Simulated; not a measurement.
# Cu3Ni: properties of a relaxed candidate

The task, for Cu3Ni: see whether it has a gap, which orbitals make up the states near it and how charge is shared, tighten the relaxation and test it by its phonons.

Computed with an electronic-structure code (DFT PBE, scalar-relativistic, plane waves, PAW, unless a step's input says otherwise).

2 further runs of the same task are left out: 2 that didn't finish.

### 1 The starting structure

Symmetry: Pmmm, No. 47, orthorhombic system. The conventional cell has a = 2.552 Å, b = 3.566 Å, c = 5.107 Å, α = 90.00°, β = 90.00°, γ = 90.00°. Around Cu (site symmetry mm2) lie 8 Cu at 2.51 to 2.59 Å and 4 Ni at 2.53 Å. Cu (site symmetry mmm) is surrounded by 10 Cu at 2.55 Å and 2 Ni at 2.55 Å. Ni (site symmetry mmm) is surrounded by 10 Cu at 2.53 to 2.55 Å and 2 Ni at 2.55 Å.

As a file:

```xyz
4
Lattice="2.5522 0.0000 0.0000 0.0000 3.5664 0.0000 0.0000 0.0000 5.1071" Properties=species:S:1:pos:R:3 pbc="T T T"
Cu    0.0000    0.0000    1.2572
Cu    1.2761    1.7832    2.5535
Cu    0.0000    0.0000    3.8498
Ni    1.2761    1.7832    0.0000
```

The cell was relaxed beforehand at this level, from a generated guess; it needn't be the stable form of this composition. At a tolerance of 0.05 Å it has space group Pmmm (No. 47); it has 11.62 Å³/atom, an uncorrected energy of +0.01 eV/atom over the elements.

### 2 Bands, states and charges

input.yaml reads:

```yaml
crystal:
  lattice:
    - [2.5522223568, 0.0, 0.0]
    - [0.0, 3.5663877435, 0.0]
    - [0.0, 0.0, 5.1070582464]
  atoms:
    - { symbol: Cu, position: [0.0, 0.0, 0.2461757864] }
    - { symbol: Cu, position: [0.5, 0.5, 0.5] }
    - { symbol: Cu, position: [0.0, 0.0, 0.7538242136] }
    - { symbol: Ni, position: [0.5, 0.5, 0.0] }
basis:
  ecutwfc: 420
kpoints:
  mp_grid: { grid: [18, 14, 10] }
  band_path:
    path:
      - [[0.0, 0.0, 0.0], [0.5, 0.0, 0.0], [0.5, 0.5, 0.0], [0.0, 0.5, 0.0], [0.0, 0.0, 0.0], [0.0, 0.0, 0.5], [0.5, 0.0, 0.5], [0.5, 0.5, 0.5], [0.0, 0.5, 0.5], [0.0, 0.0, 0.5]]
      - [[0.5, 0.0, 0.0], [0.5, 0.0, 0.5]]
      - [[0.0, 0.5, 0.0], [0.0, 0.5, 0.5]]
      - [[0.5, 0.5, 0.0], [0.5, 0.5, 0.5]]
    npoints: 14
hamiltonian:
  xc: pbe
scf:
  occupations: { method: gaussian, width: 0.1 }
  n_extra_bands: 10
output:
  forces: true
  stress: true
  eigenvalues: true
  populations: true
  dos: { projected: true, de: 0.02, nscf_kmesh: { grid: [22, 17, 12] } }
  bader: true
  write_density: true
  write_potential: true
  elf: true
  volumetric_format: npy
```

Run with:

```sh
$ dft run input.yaml --threads 1 --pin off --max-ram 2560MiB --backend cpu --events-out ev --progress --plain --runs-dir out
```

Log:

```text
Warning: RAYON_NUM_THREADS=1 ignored (pool sized by the plan → 1); use --threads N
scf.n_extra_bands = 10 over 38 filled bands (N_el = 75.0): the run solves 48 bands
Engine: dft, x86_64-unknown-linux-gnu
Pseudopotentials: kind: paw
Pseudopotential: Cu, paw, valence charge 19, recommended cutoff 420 eV (normal), Cu.paw
Pseudopotential: Ni, paw, valence charge 18, recommended cutoff 420 eV (normal), Ni.paw
Functional definition: PBE
  parameter kappa = 0.804
  parameter beta = 0.06672455060314922
  exchange = pbe_x(kappa = kappa, mu = beta*pi^2/3)
  correlation = pbe_c(beta = beta)
Crystal: 4 atoms, lattice volume = 46.486 Å³
Basis set: ecut = 420 eV, 915 PW (Γ), exchange–correlation on 36×48×72 points (8 copies of the dense FFT grid, shifted against one another)
Bands: 48, of which v1, the nominal top of the filled ones, is band 38 counted from 1 (37 counted from 0)
Symmetry: 8 space group operations
Space group: Pmmm (ITA 47), of the structure as read, at distance tolerance 3.6e-5 Å
k-points: 480 of 2520
Non-local potential: Cu, projectors of the file, l = 0: 3, l = 1: 2, l = 2: 3, l = 3: 1
Non-local potential: Ni, projectors of the file, l = 0: 3, l = 1: 2, l = 2: 3, l = 3: 1
PAW form: soft (Blöchl's): semilocal exchange-correlation on the pseudo side does not see the compensation charge
PAW one-centre angular grid: Cu, 590 points (default); XC on 64 Gauss nodes
PAW one-centre angular grid: Ni, 590 points (default); XC on 64 Gauss nodes
Initial density: superposition of atomic densities (neutral atoms: chi_scale 0, normalization atom), corrected by the library's trained network
Initial wavefunctions: pseudopotential atomic-orbital guess
Functional: x = pbe(κ = 0.804, μ = 0.2195149727645171), c = pbe(β = 0.06672455060314922)
SCF iter   1: F=—  HF=-25715.196516 eV  |F-HF|=—  |Δ(HF+E_count)|=         —  Δρ=4.69e-3  dr2=7.17e-3  ethr=1.77e-3  ⟨swp⟩=5.1  Hψ=74822  notcnv=0  defer=594
preconditioner: auto → Kerker (q_TF=auto, 2.955 Å⁻¹)  [metal: Δε(μ)=0.003 eV  Ē_g=11.709 eV  σ=0.100 eV  W_gap=0.02  n_scr=16 (ndim 8)  ℏωp=35.7 eV  f_vac=0.000  D(μ)=1.81/eV (n_scr^D=12)]
SCF iter   2: F=—  HF=-25715.196121 eV  |F-HF|=—  |Δ(HF+E_count)|=   3.95e-4  Δρ=1.73e-3  dr2=1.11e-3  ethr=9.56e-6  ⟨swp⟩=2.1  Hψ=42843  notcnv=0  defer=667
SCF iter   3: F=—  HF=-25715.196070 eV  |F-HF|=—  |Δ(HF+E_count)|=   5.14e-5  Δρ=6.50e-4  dr2=2.25e-4  ethr=1.49e-6  ⟨swp⟩=1.0  Hψ=21107  notcnv=0  defer=667
SCF iter   4: F=—  HF=-25715.196055 eV  |F-HF|=—  |Δ(HF+E_count)|=   1.47e-5  Δρ=1.40e-4  dr2=1.46e-5  ethr=3.01e-7  ⟨swp⟩=1.1  Hψ=21183  notcnv=0  defer=667
SCF iter   5: F=—  HF=-25715.196030 eV  |F-HF|=—  |Δ(HF+E_count)|=   2.54e-5  Δρ=9.11e-5  dr2=4.67e-6  ethr=1.95e-8  ⟨swp⟩=2.0  Hψ=31778  notcnv=0  defer=667
SCF iter   6: F=—  HF=-25715.196029 eV  |F-HF|=—  |Δ(HF+E_count)|=   9.10e-7  Δρ=2.75e-5  dr2=3.70e-7  ethr=6.23e-9  ⟨swp⟩=2.3  Hψ=29434  notcnv=0  defer=667
SCF iter   7: F=-25715.196029 eV  HF=-25715.196029 eV  |F-HF|=8.87e-8  |Δ(HF+E_count)|=   2.12e-8  Δρ=1.31e-5  dr2=7.43e-8  ethr=1.33e-10  ⟨swp⟩=12.1  Hψ=162077  notcnv=0
SCF 1 converged in 7 iterations: F = -25715.196029 eV  dr2 = 7.43e-8
  Residual-converged pass: ⟨swp⟩=1.0  Hψ=24961  notcnv=0  max |occ|·‖R‖ = 7.0e-9 eV (tolerance 1.0e-8 eV)  dr2=7.43e-8  dr2_onsite=4.85e-8  max |Δocc| = 3.4e-11
NSCF: frozen V_eff on 172 k-points
NSCF: frozen V_eff on 756 k-points
SCF converged after 7 iterations
Free energy (F): -25715.196029 eV
Harris-Foulkes:  -25715.196029 eV  (|F-HF|=8.87e-8)
Internal energy: -25715.186820 eV  (E = F + TS)
E sigma→0 (E₀):  -25715.191424 eV
Entropy (-TS):   -0.009208 eV (-2.302 meV/atom)
Fermi energy:    16.818902 eV
--- Per-component energies (eV) ---
  E_band       = -1365.221541
  E_kinetic    = 1182.867019
  E_local      = -15620.513233  (includes V_loc(G=0)·N_el)
  E_nonlocal   = 1806.535541
  E_hartree    = 6802.438010
  E_xc         = -353.311264
  E_vxc        = -455.847297  (∫ρ·V_xc dr)
  E_paw        = -6619.648064  (= ΣΔE_a)
  E_vpaw       = -1883.165907  (= ΣTr[D̂ρ^β])
  E_aug_tail   = 0.001304  (compensation charges beyond the density's cutoff)
  E_ewald      = -12913.556135
  E_smearing   = -0.009208  (= −TS)
  E_closure    = 0.000000  (closes the sum)
  Σ components = -25715.196029   (vs F -25715.196029, Δ=0.00e0)
--- Forces (eV/Å), atoms counted from 1 ---
  atom   1  Cu     0.00000000     0.00000000    -0.00062477
  atom   2  Cu     0.00000000     0.00000000     0.00000000
  atom   3  Cu     0.00000000     0.00000000     0.00062477
  atom   4  Ni     0.00000000     0.00000000     0.00000000
  max |Σ_I F_I| component: 0.00e0 eV/Å
--- Stress (GPa, compression-positive) ---
       -0.004830       0.000000       0.000000
        0.000000      -0.005113       0.000000
        0.000000       0.000000       0.019747
  P = ⅓ Tr σ = 0.0033 GPa (0.033 kbar)
--- Band table (eV; the first three rows and the last of 480) ---
  k-point 0: bands = ["-95.6281", "-95.6128", "-95.6121", "-85.7435", "-53.0313", "-53.0148", "-52.9946", "-52.9770", "-52.9752", "-52.9561", "-52.9540", "-52.9502", "-52.9465", "-46.1461", "-46.1422", "-46.1198", "7.6864", "12.2192", "12.2976", "12.3905", "12.7945", "13.4752", "13.6634", "13.6653", "13.9439", "14.0853", "14.4301", "14.4501", "14.5209", "14.6219", "14.7915", "15.0811", "15.1534", "15.4141", "16.1931", "16.4380", "16.5634", "16.7424", "17.5710", "18.8453", "24.8147", "27.2215", "27.2741", "28.3439", "28.7038", "30.2169", "30.2211", "34.8731"]
  k-point 1: bands = ["-95.6281", "-95.6132", "-95.6118", "-85.7435", "-53.0312", "-53.0139", "-52.9942", "-52.9769", "-52.9756", "-52.9564", "-52.9538", "-52.9515", "-52.9463", "-46.1461", "-46.1422", "-46.1198", "7.7475", "11.8037", "12.2472", "12.6065", "12.9215", "13.4884", "13.5999", "13.6809", "13.9818", "14.0938", "14.4191", "14.4581", "14.5547", "14.6304", "14.7637", "15.0701", "15.1738", "15.4004", "16.0852", "16.4273", "16.5161", "16.5623", "18.0233", "19.0259", "24.8303", "26.0288", "27.6412", "28.5291", "29.5250", "29.5642", "30.3067", "35.2579"]
  k-point 2: bands = ["-95.6279", "-95.6139", "-95.6113", "-85.7435", "-53.0309", "-53.0113", "-52.9929", "-52.9766", "-52.9764", "-52.9571", "-52.9554", "-52.9532", "-52.9459", "-46.1461", "-46.1422", "-46.1198", "7.9294", "11.1411", "12.3264", "12.6902", "13.0956", "13.4625", "13.5236", "13.7321", "14.0451", "14.1180", "14.3884", "14.4799", "14.6438", "14.6545", "14.6979", "15.0390", "15.2180", "15.3583", "15.8343", "16.2334", "16.3990", "16.5597", "18.9496", "19.4981", "24.8737", "24.8765", "26.9328", "28.0686", "29.8705", "30.5724", "30.7123", "35.2621"]
  k-point 479: bands = ["-95.6194", "-95.6104", "-95.6094", "-85.7355", "-53.0398", "-53.0355", "-53.0161", "-52.9858", "-52.9828", "-52.9758", "-52.9753", "-52.9741", "-52.9571", "-46.2078", "-46.1391", "-46.1342", "12.6167", "12.6815", "12.8051", "13.2341", "13.3204", "13.3413", "13.3797", "13.8838", "13.8917", "13.9307", "14.3927", "14.4201", "14.4406", "14.4669", "14.9836", "15.3046", "15.3272", "15.6623", "15.8452", "16.7529", "19.2174", "19.4904", "19.5434", "19.5632", "21.3105", "21.4165", "21.9872", "22.2291", "31.2698", "31.4233", "31.4934", "31.5365"]
--- Löwdin populations: 4 sites ---
  site symbol       q [e]
     0     Cu     18.7922
     1     Cu     18.7951
     2     Cu     18.7922
     3     Ni     17.9046
  spilling = 0.009544 (of n_electrons = 75.000000)
--- Bader charges: 4 sites ---
  site symbol  charge [e]  shift [e]
     0     Cu      0.0186     0.0001
     1     Cu      0.0200     0.0001
     2     Cu      0.0186     0.0001
     3     Ni     -0.0573     0.0003
  estimated error of the sums over rays = 9.6e-5 e
```

It took 5.7 min on 1 thread of Intel Xeon at 2.50GHz (Skylake/Cascade Lake), shared host; peak memory 1.3 GiB.

Per atom:

```csv
atom,Löwdin electrons,Bader charge (e),Bader volume (Å³)
Cu1,18.79,+0.02,11.6
Cu2,18.80,+0.02,11.7
Cu3,18.79,+0.02,11.6
Ni4,17.90,-0.06,11.7
```

The Löwdin counts miss 0.72 of the 75 electrons, which the atomic orbitals do not span, so they are no charges.

bands.tsv at the labelled points (eV, zero at the Fermi level; the bands nearest the Fermi level):

```
point  band 35  band 36  band 37  band 38  band 39  band 40  band 41  band 42
    Γ    -0.63    -0.38    -0.26    -0.08     0.75     2.03     8.00    10.40
    X    -0.43    -0.33    -0.08     0.96     1.76     1.77     7.65     7.76
    S    -0.71    -0.63    -0.61     0.03     4.34     4.53     6.73     6.76
    Y    -0.91    -0.77    -0.62    -0.45    -0.37    -0.26     4.40     4.55
    Γ    -0.63    -0.38    -0.26    -0.08     0.75     2.03     8.00    10.40
    Z    -1.51    -0.92    -0.50    -0.27     4.98     5.00     6.16     6.22
    U    -0.78    -0.35     0.46     0.60     0.60     1.53    11.33    11.37
    R    -0.97    -0.07     2.40     2.67     2.72     2.74     4.49     4.60
    T    -1.37    -1.33    -0.42    -0.37    -0.37    -0.28     9.10     9.50
    Z    -1.51    -0.92    -0.50    -0.27     4.98     5.00     6.16     6.22
    X    -0.43    -0.33    -0.08     0.96     1.76     1.77     7.65     7.76
    U    -0.78    -0.35     0.46     0.60     0.60     1.53    11.33    11.37
    Y    -0.91    -0.77    -0.62    -0.45    -0.37    -0.26     4.40     4.55
    T    -1.37    -1.33    -0.42    -0.37    -0.37    -0.28     9.10     9.50
    S    -0.71    -0.63    -0.61     0.03     4.34     4.53     6.73     6.76
    R    -0.97    -0.07     2.40     2.67     2.72     2.74     4.49     4.60
```

States per cell in windows of 1 eV, from dos.tsv and pdos.tsv (zero at the Fermi level):

```csv
from,to,total,Cu 4s,Cu 3d,Ni 3d
-8,-7,0.42,0.32,0.01,0.00
-7,-6,0.62,0.44,0.05,0.01
-6,-5,1.06,0.57,0.28,0.04
-5,-4,4.19,0.62,2.97,0.32
-4,-3,8.90,0.18,7.80,0.74
-3,-2,12.43,0.23,10.74,1.18
-2,-1,8.30,0.24,5.79,2.04
-1,0,6.81,0.23,1.68,4.62
0,1,1.38,0.34,0.26,0.46
1,2,1.17,0.32,0.14,0.22
2,3,1.02,0.24,0.08,0.10
3,4,0.77,0.15,0.04,0.05
4,5,0.81,0.26,0.04,0.04
5,6,1.14,0.39,0.04,0.05
```

A further 32 or so states lie below the table's range.

Density in a lattice plane of the grid's cell (edges 2.55 and 5.11 Å, at 0.500 of the third edge), which holds Cu and Ni.

Ten even steps from ' ' (0.17 e/Å³) to '@' (63.62 e/Å³):
```
        ..--==--..      
            ..          
                        
                        
                        
                        
                        
          ......        
        ..--++--..      
        ::**@@**::      
        ..--++--..      
          ......        
                        
                        
                        
                        
                        
            ..          
        ..--==--..      
        ::**%%**::      
```
Columns run along the first of these edges and rows up along the second, over one cell in 12 and 20 even steps from the bottom left corner. Atoms in the plane (fractional): Cu at (0.50, 0.50), Ni at (0.50, 0.00).

ELF in the same plane.

Ten even steps from '0' (0.16) to '9' (0.92):
```
100124542100
100012221000
100000000000
110000000001
111100000111
110000000001
100000000000
000012221000
000026762000
000148984100
000026762000
000012221000
100000000000
110000000001
111100000111
110000000001
100000000000
100012221000
100124542100
100136763100
```
Columns run along the first of these edges and rows up along the second, over one cell in 12 and 20 even steps from the bottom left corner. Atoms in the plane (fractional): Cu at (0.50, 0.50), Ni at (0.50, 0.00).

Both are smooth fields of the valence electrons: close to the nuclei they are not physical.

(Continued in part 2 of 3.)
